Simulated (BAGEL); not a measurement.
# C3H9Al (trimethylaluminium (TMA)): HF/def2-SVP (density fitting with cc-pvqz-jkfit)

What is the vertical ionisation energy of C3H9Al (trimethylaluminium (TMA)) at HF/def2-SVP (density fitting with cc-pvqz-jkfit)? 

The results are computed with BAGEL 1.2.2.

3 further runs of the same task are left out: 3 set aside as unsound or not needed.

## 1. The molecule

C3H9Al: 13 atoms, total charge 0, spin state singlet. SMILES: `[CH3][Al]([CH3])[CH3]`. The coordinates come from a PBE0-D4/def2-TZVP relaxation.

Bond lengths: C1–Al2 1.959 Å, Al2–C3 1.959 Å, Al2–C4 1.959 Å, C1–H5 1.094 Å, C1–H6 1.097 Å, C1–H7 1.094 Å, C3–H8 1.094 Å, C3–H9 1.094 Å, C3–H10 1.097 Å, C4–H11 1.094 Å, C4–H12 1.097 Å, C4–H13 1.094 Å. Some angles: C1–Al2–C3 120.0°, C1–Al2–C4 119.9°, C3–Al2–C4 120.0°, Al2–C1–H5 112.7°, Al2–C1–H6 109.9°, Al2–C1–H7 112.7°, Al2–C3–H8 112.6°, Al2–C3–H9 112.7°, Al2–C3–H10 109.9°, Al2–C4–H11 112.7°.

## 2. A single-point energy at HF/def2-SVP (density fitting with cc-pvqz-jkfit)

Contents of calc.json:

```json
{ "bagel" : [

{
  "title" : "molecule",
  "basis" : "svp",
  "df_basis" : "cc-pvqz-jkfit",
  "angstrom" : true,
  "geometry" : [
    { "atom" : "C", "xyz" : [   -0.494100,    1.704120,   -0.827550 ] },
    { "atom" : "Al", "xyz" : [    0.040170,   -0.003580,   -0.030910 ] },
    { "atom" : "C", "xyz" : [    1.221370,   -0.027200,    1.531300 ] },
    { "atom" : "C", "xyz" : [   -0.686290,   -1.680610,   -0.735260 ] },
    { "atom" : "H", "xyz" : [    0.263360,    2.483150,   -0.703080 ] },
    { "atom" : "H", "xyz" : [   -1.405360,    2.074820,   -0.341540 ] },
    { "atom" : "H", "xyz" : [   -0.723910,    1.618210,   -1.893400 ] },
    { "atom" : "H", "xyz" : [    1.916950,    0.816720,    1.546080 ] },
    { "atom" : "H", "xyz" : [    1.802660,   -0.950480,    1.607140 ] },
    { "atom" : "H", "xyz" : [    0.626840,    0.043510,    2.450840 ] },
    { "atom" : "H", "xyz" : [   -0.909840,   -1.626780,   -1.804530 ] },
    { "atom" : "H", "xyz" : [   -1.631190,   -1.919800,   -0.231290 ] },
    { "atom" : "H", "xyz" : [   -0.020650,   -2.532080,   -0.567790 ] }
  ]
},
{
  "title" : "hf"
},
{
  "title" : "print",
  "file" : "orbitals.molden",
  "orbitals" : true
}

]}
```

The run is started by

```sh
$ BAGEL_NUM_THREADS=1 BAGEL calc.json > calc.out
```

The log of the run:

```text
* using 1 threads per process

  ===============================================================
  ===============================================================

  *** Geometry ***

  { "atom" : "C", "xyz" : [     -0.933714,      3.220320,     -1.563843 ] },
  { "atom" : "Al", "xyz" : [      0.075910,     -0.006765,     -0.058411 ] },
  { "atom" : "C", "xyz" : [      2.308055,     -0.051401,      2.893738 ] },
  { "atom" : "C", "xyz" : [     -1.296900,     -3.175893,     -1.389440 ] },
  { "atom" : "H", "xyz" : [      0.497678,      4.692473,     -1.328629 ] },
  { "atom" : "H", "xyz" : [     -2.655746,      3.920842,     -0.645417 ] },
  { "atom" : "H", "xyz" : [     -1.367992,      3.057974,     -3.578007 ] },
  { "atom" : "H", "xyz" : [      3.622510,      1.543377,      2.921668 ] },
  { "atom" : "H", "xyz" : [      3.406534,     -1.796147,      3.037054 ] },
  { "atom" : "H", "xyz" : [      1.184556,      0.082222,      4.631416 ] },
  { "atom" : "H", "xyz" : [     -1.719348,     -3.074169,     -3.410067 ] },
  { "atom" : "H", "xyz" : [     -3.082502,     -3.627896,     -0.437075 ] },
  { "atom" : "H", "xyz" : [     -0.039023,     -4.784938,     -1.072968 ] },

  Number of auxiliary basis functions:      925

  Since a DF basis is specified, we compute 2- and 3-index integrals:
    o Being stored without compression. Storage requirement is 0.082 GB

  Number of basis functions:      105
  Number of electrons      :       40

    * METHOD: MOLECULE                             1.12

  *** RHF ***

  === Nuclear Repulsion ===
   151.1621726920

      * DIIS with orbital gradients will be used.

  === RHF iteration (svp) ===
      0       -360.40102777          0.01619414           0.21
      1       -360.57983467          0.00678965           0.20
      2       -360.61164588          0.00114236           0.21
      3       -360.61307561          0.00009501           0.20
      4       -360.61309014          0.00002005           0.20
      5       -360.61309068          0.00000432           0.20
      6       -360.61309071          0.00000094           0.21
      7       -360.61309071          0.00000017           0.20
      8       -360.61309071          0.00000005           0.20
      9       -360.61309071          0.00000001           0.20
     10       -360.61309071          0.00000000           0.20
    * SCF iteration converged.

    * Permanent dipole moment:
           (   -0.001907,     0.000111,     0.001478) a.u.

    * METHOD: HF                                   2.66

    * METHOD: PRINT                                0.03

  ===============================================================
```

It took 4.2 s on 1 thread of Arm Neoverse V1, shared host; peak memory 0.24 GiB.

## 3. The doublet cation at the same level

Contents of input.json:

```json
{ "bagel" : [

{
  "title" : "molecule",
  "basis" : "svp",
  "df_basis" : "cc-pvqz-jkfit",
  "angstrom" : true,
  "geometry" : [
    { "atom" : "C", "xyz" : [      -0.494100,       1.704120,      -0.827550 ] },
    { "atom" : "Al", "xyz" : [       0.040170,      -0.003580,      -0.030910 ] },
    { "atom" : "C", "xyz" : [       1.221370,      -0.027200,       1.531300 ] },
    { "atom" : "C", "xyz" : [      -0.686290,      -1.680610,      -0.735260 ] },
    { "atom" : "H", "xyz" : [       0.263360,       2.483150,      -0.703080 ] },
    { "atom" : "H", "xyz" : [      -1.405360,       2.074820,      -0.341540 ] },
    { "atom" : "H", "xyz" : [      -0.723910,       1.618210,      -1.893400 ] },
    { "atom" : "H", "xyz" : [       1.916950,       0.816720,       1.546080 ] },
    { "atom" : "H", "xyz" : [       1.802660,      -0.950480,       1.607140 ] },
    { "atom" : "H", "xyz" : [       0.626840,       0.043510,       2.450840 ] },
    { "atom" : "H", "xyz" : [      -0.909840,      -1.626780,      -1.804530 ] },
    { "atom" : "H", "xyz" : [      -1.631190,      -1.919800,      -0.231290 ] },
    { "atom" : "H", "xyz" : [      -0.020650,      -2.532080,      -0.567790 ] }
  ]
},

{ "title" : "uhf", "charge" : 1, "nopen" : 1 },

{ "title" : "print", "file" : "orbitals.molden", "orbitals" : true }

]}
```

The run is started by

```sh
$ BAGEL_NUM_THREADS=1 BAGEL input.json > input.out
```

The log of the run:

```text
* using 1 threads per process

  ===============================================================
  ===============================================================

  *** Geometry ***

  { "atom" : "C", "xyz" : [     -0.933714,      3.220320,     -1.563843 ] },
  { "atom" : "Al", "xyz" : [      0.075910,     -0.006765,     -0.058411 ] },
  { "atom" : "C", "xyz" : [      2.308055,     -0.051401,      2.893738 ] },
  { "atom" : "C", "xyz" : [     -1.296900,     -3.175893,     -1.389440 ] },
  { "atom" : "H", "xyz" : [      0.497678,      4.692473,     -1.328629 ] },
  { "atom" : "H", "xyz" : [     -2.655746,      3.920842,     -0.645417 ] },
  { "atom" : "H", "xyz" : [     -1.367992,      3.057974,     -3.578007 ] },
  { "atom" : "H", "xyz" : [      3.622510,      1.543377,      2.921668 ] },
  { "atom" : "H", "xyz" : [      3.406534,     -1.796147,      3.037054 ] },
  { "atom" : "H", "xyz" : [      1.184556,      0.082222,      4.631416 ] },
  { "atom" : "H", "xyz" : [     -1.719348,     -3.074169,     -3.410067 ] },
  { "atom" : "H", "xyz" : [     -3.082502,     -3.627896,     -0.437075 ] },
  { "atom" : "H", "xyz" : [     -0.039023,     -4.784938,     -1.072968 ] },

  Number of auxiliary basis functions:      925

  Since a DF basis is specified, we compute 2- and 3-index integrals:
    o Being stored without compression. Storage requirement is 0.082 GB

  Number of basis functions:      105
  Number of electrons      :       40

    * METHOD: MOLECULE                             1.13

  *** Open-shell HF ***

  === Nuclear Repulsion ===
   151.1621726920

      * DIIS with orbital gradients will be used.

  === UHF iteration (svp) ===
      0       -360.11395720          0.02453999           0.40
      1       -360.25181201          0.01025403           0.41
      2       -360.27169343          0.00459339           0.41
      3       -360.27630497          0.00118808           0.41
      4       -360.27767097          0.00053145           0.40
      5       -360.27799720          0.00027320           0.40
      6       -360.27815164          0.00007075           0.40
      7       -360.27817034          0.00003238           0.40
      8       -360.27817909          0.00001243           0.40
      9       -360.27818104          0.00000588           0.40
     10       -360.27818163          0.00000247           0.40
     11       -360.27818168          0.00000147           0.40
     12       -360.27818170          0.00000108           0.40
     13       -360.27818171          0.00000095           0.40
     14       -360.27818171          0.00000086           0.41
     15       -360.27818172          0.00000063           0.40
     16       -360.27818173          0.00000040           0.41
     17       -360.27818173          0.00000031           0.40
     18       -360.27818174          0.00000021           0.40
     19       -360.27818174          0.00000010           0.40
     20       -360.27818174          0.00000005           0.40
     21       -360.27818174          0.00000003           0.41
     22       -360.27818174          0.00000003           0.41
     23       -360.27818174          0.00000003           0.40
     24       -360.27818174          0.00000002           0.41
     25       -360.27818174          0.00000002           0.41
     26       -360.27818174          0.00000002           0.41
     27       -360.27818174          0.00000001           0.41
     28       -360.27818174          0.00000001           0.41
    * SCF iteration converged.

    * S^2 (UHF) is 0.7701

    * Permanent dipole moment:
           (    0.591935,     1.389560,     0.589280) a.u.

    * METHOD: UHF                                 12.17

    * METHOD: PRINT                                0.03

  ===============================================================
```

Run time: 14 s. Hardware: 1 thread of Arm Neoverse V1, shared host; peak memory 0.24 GiB.

## 4. Summary of results

Level: HF/def2-SVP (density fitting with cc-pvqz-jkfit).

```
                                          quantity          value
                      singlet C3H9Al: total energy  -360.61309 Eh
                     singlet C3H9Al: dipole moment         0.01 D
                       singlet C3H9Al: HOMO energy      -10.64 eV
                       singlet C3H9Al: LUMO energy        2.49 eV
                     singlet C3H9Al: HOMO–LUMO gap       13.13 eV
                      doublet cation: total energy  -360.27818 Eh
                              doublet cation: ⟨S²⟩          0.770
vertical ionisation energy (to the doublet cation)       9.113 eV
```

What this shows: Removing an electron at fixed nuclei costs 9.11 eV (210 kcal/mol). −ε(HOMO) before ionisation, 10.64 eV, is 1.52 eV above this ionisation energy.
